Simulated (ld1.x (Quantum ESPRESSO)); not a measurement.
**Tb: variants of one PAW potential**

One potential is built and tested. Then one design choice at a time is changed, to learn what it costs or gains.

The numbers are computed with ld1.x (Quantum ESPRESSO) 7.5 (PBEsol, scalar-relativistic, spin-unpolarised reference atom).

2 further runs of the same task are left out: 2 that didn't finish.

**1. Settings**

Typed settings, in words:

```json
{"element": "terbium (Tb, Z = 65)", "type": "PAW", "frozen core": "[Kr] 4d10", "valence charge": "19", "reference configuration": "4f9 5s2 5p6 5d0 6s2 6p0", "partial waves": "5s (bound): rcut 1.70, rcutus 2.25 bohr; 6s (bound): rcut 1.70, rcutus 2.25 bohr; 5p (bound): rcut 2.10, rcutus 2.50 bohr; 6p (bound, empty): rcut 2.10, rcutus 2.50 bohr; 5d (bound, empty): rcut 1.75, rcutus 2.15 bohr; 5d channel at 0.4 Ry: rcut 1.75, rcutus 2.15 bohr; 4f (bound): rcut 0.70, rcutus 0.75 bohr; 4f channel at 2.05 Ry: rcut 0.70, rcutus 0.75 bohr", "local potential": "all-electron potential smoothed inside 0.60 bohr (lloc = -1)", "core correction": "a·sin(br)/r model core inside 0.65 bohr", "augmentation charge": "PSQ, inside the norm-conserving radii"}
```

The outer shells as boxes (Hund's rule for the drawing; the calculation is spin-unpolarised):

```
[Kr] core
4d [↑↓][↑↓][↑↓][↑↓][↑↓]
4f [↑↓][↑↓][↑ ][↑ ][↑ ][↑ ][↑ ]
5s [↑↓]
5p [↑↓][↑↓][↑↓]
5d [  ][  ][  ][  ][  ]
6s [↑↓]
6p [  ][  ][  ]
```

The nodes and maxima of the atom's own shells, from an earlier all-electron run, set the scale for the radii.

All-electron outer shells of the reference configuration (PBEsol, scalar-relativistic, ld1.x):

```json
{"shell": "4p", "level (eV)": "-280.06", "outermost node (bohr)": "0.28", "outermost maximum (bohr)": "0.53"}
{"shell": "4d", "level (eV)": "-146.80", "outermost node (bohr)": "0.26", "outermost maximum (bohr)": "0.55"}
{"shell": "5s", "level (eV)": "-47.52", "outermost node (bohr)": "0.64", "outermost maximum (bohr)": "1.18"}
{"shell": "5p", "level (eV)": "-24.85", "outermost node (bohr)": "0.69", "outermost maximum (bohr)": "1.35"}
{"shell": "6s", "level (eV)": "-3.72", "outermost node (bohr)": "1.60", "outermost maximum (bohr)": "3.49"}
{"shell": "4f", "level (eV)": "-3.07", "outermost node (bohr)": "–", "outermost maximum (bohr)": "0.56"}
{"shell": "5d", "level (eV)": "-1.32", "outermost node (bohr)": "0.78", "outermost maximum (bohr)": "2.12"}
{"shell": "6p", "level (eV)": "-1.15", "outermost node (bohr)": "1.96", "outermost maximum (bohr)": "4.83"}
```

**2. The first potential**

Tb.in

```
 &input
   title='Tb', zed=65., rel=1, dft='PBESOL', iswitch=3,
   config='[Xe] 4f9 5d0 6s2 6p0',
   nld=4, rlderiv=2.70, eminld=-5.0, emaxld=5.0, deld=0.02
 /
 &inputp
   pseudotype=3, lpaw=.true., tm=.true., lloc=-1, rcloc=0.60,
   nlcc=.true., rcore=0.65,
   which_augfun='PSQ', rmatch_augfun_nc=.true.,
   file_pseudopw='Tb.UPF', file_wfcaegen='ae.wfc', file_wfcncgen='nc.wfc', file_beta='beta', file_chi='chi', file_wfcusgen='us.wfc'
 /
8
5S  1  0   2.00   0.00  1.70  2.25  0.0
6S  2  0   2.00   0.00  1.70  2.25  0.0
5P  2  1   6.00   0.00  2.10  2.50  0.0
6P  3  1   0.00   0.00  2.10  2.50  0.0
5D  3  2   0.00   0.00  1.75  2.15  0.0
5D  3  2   0.00   0.40  1.75  2.15  0.0
4F  4  3   9.00   0.00  0.70  0.75  0.0
4F  4  3   0.00   2.05  0.70  0.75  0.0
 &test
   configts(1)='4f9 5s2 5p6 5d0 6s2 6p0'
 /
```

Command:

```
$ ld1.x < Tb.in > Tb.out
```

Output in Tb.out (without the banner and most projector matrices):

```text
     Program LD1 v.7.5
     --------------------------- All-electron run ----------------------------

     Tb
     scalar relativistic calculation

     atomic number is 65.00
     dft =PBESOL   lsd =0 sic =0 latt =0  beta=0.20 tr2=1.0E-14
     Exchange-correlation= PBESOL
                           (   1   4  10   8   0   0   0)
     mesh =1263 r(mesh) =  99.54529 a.u. xmin = -7.00 dx = 0.01250
     1 Ry =  13.60569312 eV, c = 137.03599908

     n l     nl                  e(Ry)          e(Ha)          e(eV)
     1 0     1S 1( 2.00)     -3810.2350     -1905.1175    -51840.8878
     2 0     2S 1( 2.00)      -631.6364      -315.8182     -8593.8515
     2 1     2P 1( 6.00)      -561.3078      -280.6539     -7636.9822
     3 0     3S 1( 2.00)      -140.0765       -70.0382     -1905.8378
     3 1     3P 1( 6.00)      -118.3920       -59.1960     -1610.8054
     4 0     4S 1( 2.00)       -27.7230       -13.8615      -377.1910
     4 1     4P 1( 6.00)       -20.5838       -10.2919      -280.0573
     3 2     3D 1(10.00)       -90.1344       -45.0672     -1226.3415
     5 0     5S 1( 2.00)        -3.4927        -1.7464       -47.5212
     5 1     5P 1( 6.00)        -1.8267        -0.9134       -24.8539
     4 2     4D 1(10.00)       -10.7896        -5.3948      -146.8005
     4 3     4F 1( 9.00)        -0.2258        -0.1129        -3.0716
     5 2     5D 1( 0.00)        -0.0969        -0.0484        -1.3183
     6 0     6S 1( 2.00)        -0.2736        -0.1368        -3.7225
     6 1     6P 1( 0.00)        -0.0848        -0.0424        -1.1538

     final scf error:  7.7E-15 reached in  30 iterations

     Etot =  -23410.029872 Ry,  -11705.014936 Ha, -318509.682433 eV

     Ekin =   25196.564765 Ry,   12598.282382 Ha,  342816.727942 eV
     Encl =  -57221.323930 Ry,  -28610.661965 Ha, -778535.773482 eV
     Eh   =    9118.586760 Ry,    4559.293380 Ha,  124064.693169 eV
     Exc  =    -503.857466 Ry,    -251.928733 Ha,   -6855.330061 eV

     normalization and overlap integrals

     s(1S/1S) =  1.000000  <r> =   0.0215  <r2> =    0.0006  r(max) =   0.0136
     s(2S/2S) =  1.000000  <r> =   0.0915  <r2> =    0.0099  r(max) =   0.0772
     s(2P/2P) =  1.000000  <r> =   0.0809  <r2> =    0.0080  r(max) =   0.0632
     s(3S/3S) =  1.000000  <r> =   0.2395  <r2> =    0.0655  r(max) =   0.2205
     s(3P/3P) =  1.000000  <r> =   0.2382  <r2> =    0.0657  r(max) =   0.2150
     s(4S/4S) =  1.000000  <r> =   0.5416  <r2> =    0.3311  r(max) =   0.5031
     s(4P/4P) =  1.000000  <r> =   0.5738  <r2> =    0.3746  r(max) =   0.5289
     s(3D/3D) =  1.000000  <r> =   0.2166  <r2> =    0.0551  r(max) =   0.1761
     s(5S/5S) =  1.000000  <r> =   1.3263  <r2> =    1.9821  r(max) =   1.1772
     s(5P/5P) =  1.000000  <r> =   1.5733  <r2> =    2.8235  r(max) =   1.3507
     s(4D/4D) =  1.000000  <r> =   0.6239  <r2> =    0.4521  r(max) =   0.5491
     s(4F/4F) =  1.000000  <r> =   0.9100  <r2> =    1.1640  r(max) =   0.5561
     s(5D/5D) =  1.000000  <r> =   3.4268  <r2> =   15.0841  r(max) =   2.1183
     s(6S/6S) =  1.000000  <r> =   4.1444  <r2> =   19.5540  r(max) =   3.4925
     s(6P/6P) =  1.000000  <r> =   5.9048  <r2> =   40.3329  r(max) =   4.8337

     ------------------------ End of All-electron run ------------------------

     --------------------- Generating PAW atomic setup --------------------

      Generating local potential from pseudized AE potential:
      Matching radius rcloc =   0.6000

      Local pseudo, rcloc= 0.607 Estimated cut-off energy=    66.63 Ry

      Computing core charge for nlcc:

       r > 0.65 : true rho core
       r < 0.65 : rho core = a sin(br)/r    a=  77.17  b=   3.78

      Integrated core pseudo-charge :  20.32
      Wfc-us  5S rcutus= 2.227  Estimated cut-off energy=    11.23 Ry
      Wfc-us  6S rcutus= 2.227  Estimated cut-off energy=    22.73 Ry
      Wfc-us  5P rcutus= 2.523  Estimated cut-off energy=    13.41 Ry
      Wfc-us  6P rcutus= 2.523  Estimated cut-off energy=    24.80 Ry
      Wfc-us  5D rcutus= 2.172  Estimated cut-off energy=    23.53 Ry
      Wfc-us  5D rcutus= 2.172  Estimated cut-off energy=    24.61 Ry
      Wfc-us  4F rcutus= 0.741  Estimated cut-off energy=   281.32 Ry
      Wfc-us  4F rcutus= 0.741  Estimated cut-off energy=   289.60 Ry

     Required augmentation: PSQ   radius:    2.500000

     Q pseudized with Bessel functions
     Expected ecutrho=    1206.9636 due to l1=  3   l2=  3

     Estimated PAW energy = -720.627402 Ryd

     The PAW screened D coefficients
    22.84985    13.58886     0.00000     0.00000     0.00000     0.00000
     0.00000     0.00000
    13.58886     7.85568     0.00000     0.00000     0.00000     0.00000
     0.00000     0.00000
     0.00000     0.00000     1.94167     1.78902     0.00000     0.00000
     0.00000     0.00000
     0.00000     0.00000     1.78902     1.08817     0.00000     0.00000
     0.00000     0.00000
     0.00000     0.00000     0.00000     0.00000     0.30618     0.32071
     0.00000     0.00000
     0.00000     0.00000     0.00000     0.00000     0.32071     0.33766
     0.00000     0.00000
     0.00000     0.00000     0.00000     0.00000     0.00000     0.00000
    -2.09695    -1.49349
     0.00000     0.00000     0.00000     0.00000     0.00000     0.00000
    -1.49349    -1.04761

     The PAW descreened D coefficients (US)
     4.21082     1.08681     0.00000     0.00000     0.00000     0.00000
     0.00000     0.00000
     1.08681    -0.14109     0.00000     0.00000     0.00000     0.00000
     0.00000     0.00000
     0.00000     0.00000     2.32139     0.30152     0.00000     0.00000
     0.00000     0.00000
     0.00000     0.00000     0.30152    -1.59317     0.00000     0.00000
     0.00000     0.00000
     0.00000     0.00000     0.00000     0.00000     0.33998     0.32800
     0.00000     0.00000
     0.00000     0.00000     0.00000     0.00000     0.32800     0.31545
     0.00000     0.00000
     0.00000     0.00000     0.00000     0.00000     0.00000     0.00000
    14.90763    11.47704
     0.00000     0.00000     0.00000     0.00000     0.00000     0.00000
    11.47704     8.89374

     ------------------- End of pseudopotential generation -------------------

     [... the all-electron block is printed once more ...]


     Computing logarithmic derivative in   2.70305
     Computing logarithmic derivative in   2.70305
     Computing the partial wave expansion
     R is outside the sphere for l=    0 j= 0.00
     R is outside the sphere for l=    0 j= 0.00
     R is outside the sphere for l=    1 j= 0.00
     R is outside the sphere for l=    1 j= 0.00
     R is outside the sphere for l=    2 j= 0.00
     R is outside the sphere for l=    2 j= 0.00
     R is outside the sphere for l=    3 j= 0.00
     R is outside the sphere for l=    3 j= 0.00

     ---------------------- Testing the pseudopotential ----------------------

     Tb
     scalar relativistic calculation

     atomic number is 65.00   valence charge is 19.00
     dft = SLA  PW   PSX  PSC   lsd =0 sic =0 latt =0  beta=0.20 tr2=1.0E-14
     mesh =1263 r(mesh) =  99.54529 xmin = -7.00 dx = 0.01250

     n l     nl             e AE (Ry)        e PS (Ry)    De AE-PS (Ry)
     4 3     4F   1( 9.00)       -0.22576       -0.22570       -0.00006
     1 0     5S   1( 2.00)       -3.49275       -3.49296        0.00022
     2 1     5P   1( 6.00)       -1.82673       -1.82691        0.00018
     3 2     5D   1( 0.00)       -0.09690       -0.09698        0.00009
     2 0     6S   1( 2.00)       -0.27360       -0.27366        0.00006
     3 1     6P   1( 0.00)       -0.08480       -0.08483        0.00003

     eps = 4.3E-15  iter = 20

     Etot =  -23410.029872 Ry,  -11705.014936 Ha, -318509.682433 eV
     Etotps =  -720.624934 Ry,    -360.312467 Ha,   -9804.601712 eV

     Ekin =     493.474731 Ry,     246.737365 Ha,    6714.065754 eV
     Encl =    -954.774542 Ry,    -477.387271 Ha,  -12990.369422 eV
     Ehrt =     244.532160 Ry,     122.266080 Ha,    3327.029527 eV
     Ecxc =    -503.857283 Ry,    -251.928642 Ha,   -6855.327571 eV
     (Ecc =     -64.077817 Ry,     -32.038909 Ha,    -871.823117 eV)

     ---------------------- End of pseudopotential test ----------------------
```

Wall time 2 s (1 thread, shared host). (Generation and the later configuration tests together.)

All-electron and pseudo partial waves u(r) = r·R(r), from the program's wave files:

```tsv
r (bohr)	6p AE	6p PS	5d AE	5d PS
0.125	0.0428	0.0131	0.1368	0.0009
0.250	0.0216	0.0505	0.0052	0.0072
0.375	-0.0840	0.1067	-0.1720	0.0233
0.500	-0.0936	0.1736	-0.2108	0.0520
0.625	-0.0326	0.2416	-0.1429	0.0939
0.750	0.0459	0.3014	-0.0293	0.1475
0.875	0.1121	0.3450	0.0916	0.2094
1.000	0.1557	0.3671	0.2018	0.2750
1.125	0.1761	0.3654	0.2947	0.3393
1.250	0.1769	0.3411	0.3694	0.3975
1.375	0.1624	0.2980	0.4271	0.4465
1.500	0.1368	0.2416	0.4702	0.4844
1.625	0.1039	0.1783	0.5010	0.5111
1.750	0.0663	0.1139	0.5220	0.5282
1.875	0.0263	0.0528	0.5350	0.5379
2.000	-0.0145	-0.0023	0.5418	0.5425
2.125	-0.0549	-0.0508	0.5438	0.5438
2.250	-0.0943	-0.0934	0.5420	0.5420
2.375	-0.1320	-0.1319	0.5375	0.5375
2.500	-0.1677	-0.1677	0.5309	0.5309
2.625	-0.2013	-0.2013	0.5229	0.5229
2.750	-0.2326	-0.2326	0.5139	0.5139
2.875	-0.2616	-0.2616	0.5042	0.5042
3.000	-0.2884	-0.2884	0.4940	0.4940
3.125	-0.3130	-0.3130	0.4835	0.4835
3.250	-0.3354	-0.3354	0.4728	0.4728
```

**3. Testing the new file in other configurations**

Tb.test.in

```
 &input
   title='Tb', zed=65., rel=1, dft='PBESOL', iswitch=2,
   config='[Xe] 4f9 5d0 6s2 6p0'
 /
 &test
   file_pseudo='Tb.UPF', nconf=8,
   configts(1)='4f9 5s2 5p6 5d0 6s2 6p0',
   configts(2)='4f9 5s2 5p6 5d0 6s1 6p0',
   configts(3)='4f9 5s2 5p6 5d0 6s0 6p0',
   configts(4)='4f8 5s2 5p6 5d0 6s0 6p0',
   configts(5)='4f8 5s2 5p6 5d1 6s2 6p0',
   configts(6)='4f8 5s2 5p6 5d0 6s2 6p0',
   configts(7)='4f9 5s2 5p6 5d0 6s1 6p1',
   configts(8)='4f9 5s2 5p6 5d0 6s0 6p2'
 /
```

Command:

```
$ ld1.x < Tb.test.in > Tb.test.out
```

Tb.test.out, the pseudopotential blocks:

```text
     ---------------------- Testing the pseudopotential ----------------------

     Tb
     scalar relativistic calculation

     atomic number is 65.00   valence charge is 19.00
     dft =SLA  PW   PSX  PSC   lsd =0 sic =0 latt =0  beta=0.20 tr2=1.0E-14
     mesh =1263 r(mesh) =  99.54529 xmin = -7.00 dx = 0.01250

     n l     nl             e AE (Ry)        e PS (Ry)    De AE-PS (Ry)
     4 3     4F   1( 9.00)       -0.22576       -0.22570       -0.00006
     1 0     5S   1( 2.00)       -3.49275       -3.49296        0.00022
     2 1     5P   1( 6.00)       -1.82673       -1.82691        0.00018
     3 2     5D   1( 0.00)       -0.09690       -0.09698        0.00009
     2 0     6S   1( 2.00)       -0.27360       -0.27366        0.00006
     3 1     6P   1( 0.00)       -0.08480       -0.08483        0.00003

     eps = 9.0E-15  iter = 19

     Etot =  -23410.029872 Ry,  -11705.014936 Ha, -318509.682433 eV
     Etotps =  -720.624934 Ry,    -360.312467 Ha,   -9804.601705 eV

     Ekin =     493.474740 Ry,     246.737370 Ha,    6714.065874 eV
     Encl =    -954.774548 Ry,    -477.387274 Ha,  -12990.369503 eV
     Ehrt =     244.532158 Ry,     122.266079 Ha,    3327.029496 eV
     Ecxc =    -503.857283 Ry,    -251.928642 Ha,   -6855.327572 eV
     (Ecc =     -64.077817 Ry,     -32.038909 Ha,    -871.823117 eV)

     ---------------------- End of pseudopotential test ----------------------

     ---------------------- Testing the pseudopotential ----------------------

     Tb
     [...]
     n l     nl             e AE (Ry)        e PS (Ry)    De AE-PS (Ry)
     4 3     4F   1( 9.00)       -0.69342       -0.69380        0.00039
     1 0     5S   1( 2.00)       -3.96553       -3.96718        0.00165
     2 1     5P   1( 6.00)       -2.29830       -2.29973        0.00143
     3 2     5D   1( 0.00)       -0.51242       -0.51314        0.00072
     2 0     6S   1( 1.00)       -0.64166       -0.64193        0.00027
     3 1     6P   1( 0.00)       -0.39401       -0.39432        0.00031

     eps = 9.9E-15  iter = 33

     Etot =  -23409.575763 Ry,  -11704.787881 Ha, -318503.503969 eV
     Etotps =  -720.170476 Ry,    -360.085238 Ha,   -9798.418497 eV
     dEtot_ae =       0.454109 Ry
     dEtot_ps =       0.454457 Ry,   Delta E=      -0.000349 Ry

     [...]
     ---------------------- End of pseudopotential test ----------------------

     ---------------------- Testing the pseudopotential ----------------------

     Tb
     [...]
     n l     nl             e AE (Ry)        e PS (Ry)    De AE-PS (Ry)
     4 3     4F   1( 9.00)       -1.23856       -1.23795       -0.00060
     1 0     5S   1( 2.00)       -4.51730       -4.51805        0.00074
     2 1     5P   1( 6.00)       -2.84570       -2.84651        0.00081
     3 2     5D   1( 0.00)       -0.99389       -0.99436        0.00047
     2 0     6S   1( 0.00)       -1.04021       -1.03930       -0.00091
     3 1     6P   1( 0.00)       -0.72765       -0.72851        0.00086

     eps = 7.8E-15  iter = 27

     Etot =  -23408.736860 Ry,  -11704.368430 Ha, -318492.090118 eV
     Etotps =  -719.331315 Ry,    -359.665657 Ha,   -9787.001122 eV
     dEtot_ae =       1.293011 Ry
     dEtot_ps =       1.293619 Ry,   Delta E=      -0.000608 Ry

     [...]
     ---------------------- End of pseudopotential test ----------------------
```

5 tests gave no usable energy difference (4f8 5s2 5p6 5d0 6s0 6p0; 4f8 5s2 5p6 5d1 6s2 6p0; 4f8 5s2 5p6 5d0 6s2 6p0; 4f9 5s2 5p6 5d0 6s1 6p1; others); the test run stopped with "negative rho".

Energies count from the reference configuration 4f9 5s2 5p6 5d0 6s2 6p0; the error is all-electron less pseudo.

| valence configuration | charge | ΔE all-electron (eV) | error AE − PS (meV) |
| --- | --- | --- | --- |
| 4f9 5s2 5p6 5d0 6s1 6p0 | +1 | 6.178 | -4.7 |
| 4f9 5s2 5p6 5d0 6s0 6p0 | +2 | 17.592 | -8.3 |

**4. Logarithmic derivatives**

Taken from the files of the generation run. The phase is arctan(r·u′/u) with u = r·R, unwrapped, with energies in Ry. A pole is an energy at which the radial function vanishes at the test radius. The pseudo phase is shifted by a multiple of π to meet the all-electron one at the reference energy. Levels narrower than the energy grid can be missing from the poles. Left out: s, p, where the overlap operator is not positive , so their phases aren't trusted. The last column is the largest difference on the grid between −1 and +1 Ry.

| channel | radius (bohr) | reference (Ry) | poles AE | poles PS | window around the reference with phases within 0.05 rad (Ry) | largest difference near zero (rad) |
| --- | --- | --- | --- | --- | --- | --- |
| d | 2.70 | -0.10 | 1.03 | 1.03 | below 3.8 | 0.001 |
| f | 2.70 | -0.23 | -0.18, 4.20 | -0.18, 4.20 | the whole range | 0.000 |

Phases (rad) along the scan:

```tsv
E (Ry)	d AE	d PS	f AE	f PS
-5.00	1.401	1.401	1.417	1.417
-4.48	1.391	1.391	1.410	1.410
-3.96	1.379	1.379	1.401	1.401
-3.44	1.363	1.363	1.391	1.391
-2.92	1.343	1.343	1.379	1.379
-2.40	1.315	1.315	1.364	1.364
-1.88	1.273	1.273	1.344	1.344
-1.36	1.201	1.201	1.317	1.317
-0.84	1.041	1.041	1.270	1.270
-0.32	0.405	0.404	0.917	0.917
0.20	-1.102	-1.102	-1.873	-1.873
0.72	-1.480	-1.480	-2.006	-2.006
1.24	-1.614	-1.614	-2.244	-2.244
1.76	-1.702	-1.702	-2.943	-2.943
2.28	-1.790	-1.791	-4.015	-4.015
2.80	-1.917	-1.919	-4.421	-4.421
3.32	-2.183	-2.193	-4.580	-4.580
3.84	-3.011	-3.060	-4.668	-4.668
4.36	-4.041	-4.074	-4.730	-4.730
4.88	-4.380	-4.398	-4.784	-4.784
```

**5. Cutoff and ghost test in a Bessel basis**

A separate test, outside the generator: the pseudo-atom's Hamiltonian at the reference potential is diagonalised in spherical Bessel functions j_l(qr) that vanish at 20 bohr, with q² up to the cutoff.

No cutoffs are read. The overlap operator is not positive in s, p (lowest eigenvalue -0.963), so the test is not defined there. Ghost test: ghost state, bound below the all-electron valence or empty levels of the same l: d at -110.4 eV (s, p not tested).

(Continued in part 2 of 2.)
